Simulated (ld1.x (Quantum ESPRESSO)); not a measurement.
# Ba, PAW: a sweep of the scale of all radii

One potential is built and tested. Then the scale of all radii is changed, to learn what it costs or gains.

The numbers are computed with ld1.x (Quantum ESPRESSO) 7.5 (PW91, scalar-relativistic, spin-unpolarised reference atom).

2 further runs of the same task are left out: 2 that didn't finish.

### 1 Settings

The settings as typed:

```json
{
  "element": "barium (Ba, Z = 56)",
  "type": "PAW",
  "frozen core": "[Kr] 4d10",
  "valence charge": "10",
  "reference configuration": "5s2 5p6 5d0 6s2 6p0",
  "partial waves": "5s (bound): rcut 2.25, rcutus 2.90 bohr; 6s (bound): rcut 2.25, rcutus 2.90 bohr; 5p (bound): rcut 3.65, rcutus 4.00 bohr; 6p (bound, empty): rcut 3.65, rcutus 4.00 bohr; 5d (bound, empty): rcut 2.55, rcutus 3.55 bohr; 5d channel at 0.85 Ry: rcut 2.55, rcutus 3.55 bohr",
  "local potential": "all-electron potential smoothed inside 2.50 bohr (lloc = -1)",
  "core correction": "Bessel-smoothed model core inside 2.00 bohr",
  "augmentation charge": "BESSEL, radius 1.60 bohr"
}
```

The nodes and maxima of the atom's own shells, from an earlier all-electron run, set the scale for the radii.

All-electron outer shells of the reference configuration (PW91, scalar-relativistic, ld1.x):

| shell | level (eV) | outermost node (bohr) | outermost maximum (bohr) |
| --- | --- | --- | --- |
| 4p | -181.03 | 0.35 | 0.65 |
| 4d | -89.73 | 0.32 | 0.70 |
| 5s | -33.73 | 0.80 | 1.47 |
| 5p | -18.77 | 0.86 | 1.67 |
| 6s | -3.26 | 1.97 | 4.16 |
| 5d | -2.05 | 1.00 | 2.49 |
| 6p | -1.27 | 2.36 | 5.40 |

### 2 The first potential

Ba.in reads:

```
 &input
   title='Ba', zed=56., rel=1, dft='PW91', iswitch=3,
   config='[Xe] 5d0 6s2 6p0',
   nld=3, rlderiv=4.35, eminld=-4.0, emaxld=5.0, deld=0.02
 /
 &inputp
   pseudotype=3, lpaw=.true., tm=.true., lloc=-1, rcloc=2.50,
   nlcc=.true., new_core_ps=.true., rcore=2.00,
   which_augfun='BESSEL', rmatch_augfun=1.60,
   file_pseudopw='Ba.UPF', file_wfcaegen='ae.wfc', file_wfcncgen='nc.wfc', file_beta='beta', file_chi='chi', file_wfcusgen='us.wfc'
 /
6
5S  1  0   2.00   0.00  2.25  2.90  0.0
6S  2  0   2.00   0.00  2.25  2.90  0.0
5P  2  1   6.00   0.00  3.65  4.00  0.0
6P  3  1   0.00   0.00  3.65  4.00  0.0
5D  3  2   0.00   0.00  2.55  3.55  0.0
5D  3  2   0.00   0.85  2.55  3.55  0.0
 &test
   configts(1)='5s2 5p6 5d0 6s2 6p0'
 /
```

Launch:

```sh
$ ld1.x < Ba.in > Ba.out
```

What the program wrote to Ba.out (without the banner and most projector matrices):

```text
     Program LD1 v.7.5
     --------------------------- All-electron run ----------------------------

     Ba
     scalar relativistic calculation

     atomic number is 56.00
     dft =PW91   lsd =0 sic =0 latt =0  beta=0.20 tr2=1.0E-14
     Exchange-correlation= PW91
                           (   1   4   2   2   0   0   0)
     mesh =1251 r(mesh) =  99.44933 a.u. xmin = -7.00 dx = 0.01250
     1 Ry =  13.60569312 eV, c = 137.03599908

     n l     nl                  e(Ry)          e(Ha)          e(eV)
     1 0     1S 1( 2.00)     -2738.8860     -1369.4430    -37264.4420
     2 0     2S 1( 2.00)      -432.9154      -216.4577     -5890.1146
     2 1     2P 1( 6.00)      -388.2171      -194.1086     -5281.9628
     3 0     3S 1( 2.00)       -91.3801       -45.6900     -1243.2893
     3 1     3P 1( 6.00)       -77.0517       -38.5259     -1048.3420
     4 0     4S 1( 2.00)       -17.9270        -8.9635      -243.9094
     4 1     4P 1( 6.00)       -13.3051        -6.6526      -181.0256
     3 2     3D 1(10.00)       -56.2370       -28.1185      -765.1428
     5 0     5S 1( 2.00)        -2.4791        -1.2395       -33.7297
     5 1     5P 1( 6.00)        -1.3798        -0.6899       -18.7731
     4 2     4D 1(10.00)        -6.5952        -3.2976       -89.7317
     5 2     5D 1( 0.00)        -0.1507        -0.0754        -2.0506
     6 0     6S 1( 2.00)        -0.2397        -0.1198        -3.2610
     6 1     6P 1( 0.00)        -0.0933        -0.0466        -1.2690

     final scf error:  1.5E-15 reached in  33 iterations

     Etot =  -16273.276735 Ry,   -8136.638368 Ha, -221409.209363 eV

     Ekin =   17179.647809 Ry,    8589.823905 Ha,  233741.016056 eV
     Encl =  -39374.400709 Ry,  -19687.200355 Ha, -535716.012950 eV
     Eh   =    6318.571799 Ry,    3159.285899 Ha,   85968.548868 eV
     Exc  =    -397.095634 Ry,    -198.547817 Ha,   -5402.761336 eV

     normalization and overlap integrals

     s(1S/1S) =  1.000000  <r> =   0.0256  <r2> =    0.0009  r(max) =   0.0164
     s(2S/2S) =  1.000000  <r> =   0.1097  <r2> =    0.0142  r(max) =   0.0930
     s(2P/2P) =  1.000000  <r> =   0.0962  <r2> =    0.0113  r(max) =   0.0742
     s(3S/3S) =  1.000000  <r> =   0.2920  <r2> =    0.0974  r(max) =   0.2657
     s(3P/3P) =  1.000000  <r> =   0.2900  <r2> =    0.0975  r(max) =   0.2591
     s(4S/4S) =  1.000000  <r> =   0.6739  <r2> =    0.5123  r(max) =   0.6217
     s(4P/4P) =  1.000000  <r> =   0.7155  <r2> =    0.5822  r(max) =   0.6535
     s(3D/3D) =  1.000000  <r> =   0.2666  <r2> =    0.0839  r(max) =   0.2148
     s(5S/5S) =  1.000000  <r> =   1.6377  <r2> =    3.0158  r(max) =   1.4728
     s(5P/5P) =  1.000000  <r> =   1.9198  <r2> =    4.1865  r(max) =   1.6689
     s(4D/4D) =  1.000000  <r> =   0.8004  <r2> =    0.7443  r(max) =   0.6957
     s(5D/5D) =  1.000000  <r> =   3.5560  <r2> =   15.5252  r(max) =   2.4897
     s(6S/6S) =  1.000000  <r> =   4.7802  <r2> =   25.8685  r(max) =   4.1564
     s(6P/6P) =  1.000000  <r> =   6.4951  <r2> =   48.1386  r(max) =   5.4040

     ------------------------ End of All-electron run ------------------------

     --------------------- Generating PAW atomic setup --------------------

      Generating local potential from pseudized AE potential:
      Matching radius rcloc =   2.5000

      Local pseudo, rcloc= 2.521 Estimated cut-off energy=     3.94 Ry

      Computing core charge for nlcc:

       r > 2.01 : true rho core
      Core charge pseudized with two Bessel functions
      Integrated core pseudo-charge :   2.02
      Wfc-us  5S rcutus= 2.929  Estimated cut-off energy=     6.62 Ry
      Wfc-us  6S rcutus= 2.929  Estimated cut-off energy=    13.48 Ry
      Wfc-us  5P rcutus= 3.954  Estimated cut-off energy=     5.71 Ry
      Wfc-us  6P rcutus= 3.954  Estimated cut-off energy=    10.72 Ry
      Wfc-us  5D rcutus= 3.577  Estimated cut-off energy=     8.91 Ry
      Wfc-us  5D rcutus= 3.577  Estimated cut-off energy=    16.09 Ry

     Required augmentation: BESSEL   radius:    1.600000
     Suggested rho cutoff for augmentation:  38.42 Ry

     Estimated PAW energy = -438.189474 Ryd

     The PAW screened D coefficients
     2.58782     2.33410     0.00000     0.00000     0.00000     0.00000
     2.33410     1.44713     0.00000     0.00000     0.00000     0.00000
     0.00000     0.00000    -0.84559     0.65105     0.00000     0.00000
     0.00000     0.00000     0.65105     0.87524     0.00000     0.00000
     0.00000     0.00000     0.00000     0.00000     0.01862     0.16446
     0.00000     0.00000     0.00000     0.00000     0.16446     0.02078

     The PAW descreened D coefficients (US)
     1.76245    -0.45148     0.00000     0.00000     0.00000     0.00000
    -0.45148    -0.80057     0.00000     0.00000     0.00000     0.00000
     0.00000     0.00000     6.11416    -1.77148     0.00000     0.00000
     0.00000     0.00000    -1.77148    -4.13894     0.00000     0.00000
     0.00000     0.00000     0.00000     0.00000     1.05425    -0.19362
     0.00000     0.00000     0.00000     0.00000    -0.19362    -2.02663

     ------------------- End of pseudopotential generation -------------------

     [... the all-electron block is printed once more ...]


     Computing logarithmic derivative in   4.34236
     Message from routine run_pseudo:
     Warning: convergence not achieved
     Computing logarithmic derivative in   4.34236
     Computing the partial wave expansion
     R is outside the sphere for l=    0 j= 0.00
     R is outside the sphere for l=    0 j= 0.00
     R is outside the sphere for l=    1 j= 0.00
     R is outside the sphere for l=    1 j= 0.00
     R is outside the sphere for l=    2 j= 0.00
     R is outside the sphere for l=    2 j= 0.00

     ---------------------- Testing the pseudopotential ----------------------

     Ba
     scalar relativistic calculation

     atomic number is 56.00   valence charge is 10.00
     dft = SLA  PW   GGX  GGC   lsd =0 sic =0 latt =0  beta=0.20 tr2=1.0E-14
     mesh =1251 r(mesh) =  99.44933 xmin = -7.00 dx = 0.01250

     n l     nl             e AE (Ry)        e PS (Ry)    De AE-PS (Ry)
     1 0     5S   1( 2.00)       -2.47908       -2.47905       -0.00003
     2 1     5P   1( 6.00)       -1.37980       -1.37977       -0.00003
     3 2     5D   1( 0.00)       -0.15072       -0.15071       -0.00001
     2 0     6S   1( 2.00)       -0.23968       -0.23968       -0.00000
     3 1     6P   1( 0.00)       -0.09327       -0.09328        0.00000

     eps = 1.7E-12  iter =201

     Etot =  -16273.276735 Ry,   -8136.638368 Ha, -221409.209363 eV
     Etotps =  -438.189462 Ry,    -219.094731 Ha,   -5961.871346 eV

     Ekin =      89.756476 Ry,      44.878238 Ha,    1221.199070 eV
     Encl =    -170.373585 Ry,     -85.186793 Ha,   -2318.050717 eV
     Ehrt =      39.523385 Ry,      19.761693 Ha,     537.743053 eV
     Ecxc =    -397.095738 Ry,    -198.547869 Ha,   -5402.762752 eV
     (Ecc =      -1.804746 Ry,      -0.902373 Ha,     -24.554815 eV)

     ---------------------- End of pseudopotential test ----------------------
```

Run time: 8 s. Hardware: 1 thread, shared host. This counts the later configuration tests of the new file too.

All-electron and pseudo partial waves u(r) = r·R(r), from the program's wave files:

```csv
r (bohr),5d AE,5d PS
0.200,0.1371,0.0011
0.400,-0.1168,0.0086
0.600,-0.2339,0.0276
0.800,-0.1545,0.0615
1.000,0.0019,0.1106
1.200,0.1615,0.1731
1.400,0.2961,0.2443
1.600,0.3987,0.3182
1.800,0.4706,0.3885
2.000,0.5167,0.4490
2.200,0.5424,0.4956
2.400,0.5528,0.5259
2.600,0.5521,0.5400
2.800,0.5438,0.5403
3.000,0.5303,0.5303
3.200,0.5137,0.5142
3.400,0.4952,0.4953
3.600,0.4758,0.4758
3.800,0.4560,0.4560
4.000,0.4360,0.4360
4.200,0.4159,0.4159
4.400,0.3958,0.3958
4.600,0.3759,0.3759
4.800,0.3563,0.3563
5.000,0.3369,0.3369
5.200,0.3179,0.3179
```

### 3 Transferability test

Ba.test.in reads:

```
 &input
   title='Ba', zed=56., rel=1, dft='PW91', iswitch=2,
   config='[Xe] 5d0 6s2 6p0'
 /
 &test
   file_pseudo='Ba.UPF', nconf=8,
   configts(1)='5s2 5p6 5d0 6s2 6p0',
   configts(2)='5s2 5p6 5d0 6s1 6p0',
   configts(3)='5s2 5p6 5d0 6s0 6p0',
   configts(4)='5s2 5p6 5d0 6s1.5 6p0',
   configts(5)='5s2 5p6 5d0.5 6s1.5 6p0',
   configts(6)='5s1 5p6 5d0 6s2 6p0',
   configts(7)='5s2 5p6 5d1 6s1 6p0',
   configts(8)='5s2 5p6 5d1 6s0 6p0'
 /
```

Launch:

```sh
$ ld1.x < Ba.test.in > Ba.test.out
```

Ba.test.out, the pseudopotential blocks, each with the warnings that came before it:

```text
     Warning: convergence not achieved
     ---------------------- Testing the pseudopotential ----------------------

     Ba
     scalar relativistic calculation

     atomic number is 56.00   valence charge is 10.00
     dft =SLA  PW   GGX  GGC   lsd =0 sic =0 latt =0  beta=0.20 tr2=1.0E-14
     mesh =1251 r(mesh) =  99.44933 xmin = -7.00 dx = 0.01250

     n l     nl             e AE (Ry)        e PS (Ry)    De AE-PS (Ry)
     1 0     5S   1( 2.00)       -2.47908       -2.47905       -0.00003
     2 1     5P   1( 6.00)       -1.37980       -1.37977       -0.00003
     3 2     5D   1( 0.00)       -0.15072       -0.15071       -0.00001
     2 0     6S   1( 2.00)       -0.23968       -0.23968       -0.00000
     3 1     6P   1( 0.00)       -0.09327       -0.09328        0.00000

     eps = 1.8E-13  iter =201

     Etot =  -16273.276735 Ry,   -8136.638368 Ha, -221409.209363 eV
     Etotps =  -438.189462 Ry,    -219.094731 Ha,   -5961.871344 eV

     Ekin =      89.756474 Ry,      44.878237 Ha,    1221.199036 eV
     Encl =    -170.373582 Ry,     -85.186791 Ha,   -2318.050679 eV
     Ehrt =      39.523385 Ry,      19.761693 Ha,     537.743049 eV
     Ecxc =    -397.095738 Ry,    -198.547869 Ha,   -5402.762750 eV
     (Ecc =      -1.804746 Ry,      -0.902373 Ha,     -24.554815 eV)

     ---------------------- End of pseudopotential test ----------------------

     Warning: n=2, l=1 expected 0 nodes, found 1
     ---------------------- Testing the pseudopotential ----------------------

     Ba
     [...]
     n l     nl             e AE (Ry)        e PS (Ry)    De AE-PS (Ry)
     1 0     5S   1( 2.00)       -2.89678       -2.89096       -0.00582  !
     2 1     5P   1( 6.00)       -1.79434       -1.79011       -0.00423
     3 2     5D   1( 0.00)       -0.52221       -0.52027       -0.00194
     2 0     6S   1( 1.00)       -0.55867       -0.55805       -0.00063
     3 1     6P   1( 0.00)       -0.36775       -0.36900        0.00124

     eps = 8.8E-15  iter =110

     Etot =  -16272.880424 Ry,   -8136.440212 Ha, -221403.817277 eV
     Etotps =  -437.793330 Ry,    -218.896665 Ha,   -5956.481697 eV
     dEtot_ae =       0.396311 Ry
     dEtot_ps =       0.396132 Ry,   Delta E=       0.000179 Ry

     [...]
     ---------------------- End of pseudopotential test ----------------------

     Warning: n=1, l=0 expected 0 nodes, found 1
     ---------------------- Testing the pseudopotential ----------------------

     Ba
     [...]
     n l     nl             e AE (Ry)        e PS (Ry)    De AE-PS (Ry)
     1 0     5S   1( 2.00)       -3.38570       -3.37417       -0.01154  !
     2 1     5P   1( 6.00)       -2.27612       -2.26860       -0.00752  !
     3 2     5D   1( 0.00)       -0.95507       -0.95127       -0.00379
     2 0     6S   1( 0.00)       -0.91964       -0.92170        0.00206
     3 1     6P   1( 0.00)       -0.66828       -0.67967        0.01138  !

     eps = 5.8E-15  iter =107

     Etot =  -16272.143798 Ry,   -8136.071899 Ha, -221393.794974 eV
     Etotps =  -437.057208 Ry,    -218.528604 Ha,   -5946.466255 eV
     dEtot_ae =       1.132937 Ry
     dEtot_ps =       1.132253 Ry,   Delta E=       0.000684 Ry

     [...]
     ---------------------- End of pseudopotential test ----------------------

     Warning: convergence not achieved
     ---------------------- Testing the pseudopotential ----------------------

     Ba
     [...]
     n l     nl             e AE (Ry)        e PS (Ry)    De AE-PS (Ry)
     1 0     5S   1( 2.00)       -2.67804       -2.67562       -0.00242
     2 1     5P   1( 6.00)       -1.57754       -1.57580       -0.00175
     3 2     5D   1( 0.00)       -0.32853       -0.32787       -0.00067
     2 0     6S   1( 1.50)       -0.39497       -0.39480       -0.00017
     3 1     6P   1( 0.00)       -0.22593       -0.22613        0.00020

     eps = 5.8E-14  iter =201

     Etot =  -16273.118517 Ry,   -8136.559259 Ha, -221407.056701 eV
     Etotps =  -438.031264 Ry,    -219.015632 Ha,   -5959.718952 eV
     dEtot_ae =       0.158218 Ry
     dEtot_ps =       0.158198 Ry,   Delta E=       0.000020 Ry

     [...]
     ---------------------- End of pseudopotential test ----------------------

     Warning: convergence not achieved
     ---------------------- Testing the pseudopotential ----------------------

     Ba
     [...]
     n l     nl             e AE (Ry)        e PS (Ry)    De AE-PS (Ry)
     1 0     5S   1( 2.00)       -2.42885       -2.43969        0.01084  !
     2 1     5P   1( 6.00)       -1.33378       -1.34073        0.00695  !
     3 2     5D   1( 0.50)       -0.12358       -0.12543        0.00185
     2 0     6S   1( 1.50)       -0.22193       -0.22188       -0.00006
     3 1     6P   1( 0.00)       -0.08355       -0.08397        0.00042

     eps = 1.6E-13  iter =201

     Etot =  -16273.229885 Ry,   -8136.614942 Ha, -221408.571929 eV
     Etotps =  -438.143036 Ry,    -219.071518 Ha,   -5961.239691 eV
     dEtot_ae =       0.046851 Ry
     dEtot_ps =       0.046426 Ry,   Delta E=       0.000425 Ry

     [...]
     ---------------------- End of pseudopotential test ----------------------
```

3 tests gave no usable energy difference (5s1 5p6 5d0 6s2 6p0; 5s2 5p6 5d1 6s1 6p0; 5s2 5p6 5d1 6s0 6p0); the test run stopped with "negative rho".

The tests as a table, with energies relative to 5s2 5p6 5d0 6s2 6p0. A star marks tests that logged a warning.

```csv
valence configuration,charge,ΔE all-electron (eV),error AE − PS (meV)
5s2 5p6 5d0 6s1 6p0 *,+1,5.392,+2.4
5s2 5p6 5d0 6s0 6p0 *,+2,15.414,+9.3
5s2 5p6 5d0 6s1.5 6p0 *,+0.5,2.153,+0.3
5s2 5p6 5d0.5 6s1.5 6p0 *,0,0.637,+5.8
```

### 4 Scattering by logarithmic derivatives

Taken from the files of the generation run. The phase is arctan(r·u′/u) with u = r·R, unwrapped, with energies in Ry. A pole is an energy at which the radial function vanishes at the test radius. The pseudo phase is shifted by a multiple of π to meet the all-electron one at the reference energy. Levels narrower than the energy grid can be missing from the poles. Left out: p, d, where the overlap operator is not positive , so their phases aren't trusted. The last column is the largest difference on the grid between −1 and +1 Ry.

| channel | radius (bohr) | reference (Ry) | poles AE | poles PS | window around the reference with phases within 0.05 rad (Ry) | largest difference near zero (rad) |
| --- | --- | --- | --- | --- | --- | --- |
| s | 4.34 | -0.24 | -2.47, 0.59, 4.00 | -2.47, 0.60, 4.11 | below 1.9 | 0.001 |

Phases (rad) along the scan:

```csv
E (Ry),s AE,s PS
-4.00,1.448,1.448
-3.52,1.438,1.438
-3.04,1.425,1.425
-2.56,1.396,1.396
-2.08,-1.749,-1.749
-1.60,-1.786,-1.786
-1.12,-1.855,-1.855
-0.64,-2.062,-2.062
-0.16,-3.804,-3.804
0.32,-4.612,-4.612
0.80,-4.764,-4.763
1.28,-4.881,-4.879
1.76,-5.151,-5.134
2.24,-7.032,-6.934
2.72,-7.647,-7.630
3.20,-7.768,-7.759
3.68,-7.826,-7.818
4.16,-7.867,-7.858
4.64,-7.906,-7.893
```

### 5 Cutoff and ghost test in a Bessel basis

A separate test, outside the generator: the pseudo-atom's Hamiltonian at the reference potential is diagonalised in spherical Bessel functions j_l(qr) that vanish at 20 bohr, with q² up to the cutoff.

No cutoffs are read. The overlap operator is not positive in p, d (lowest eigenvalue -0.610), so the test is not defined there. The ghost test is not conclusive.

[end of part 1 of 2]
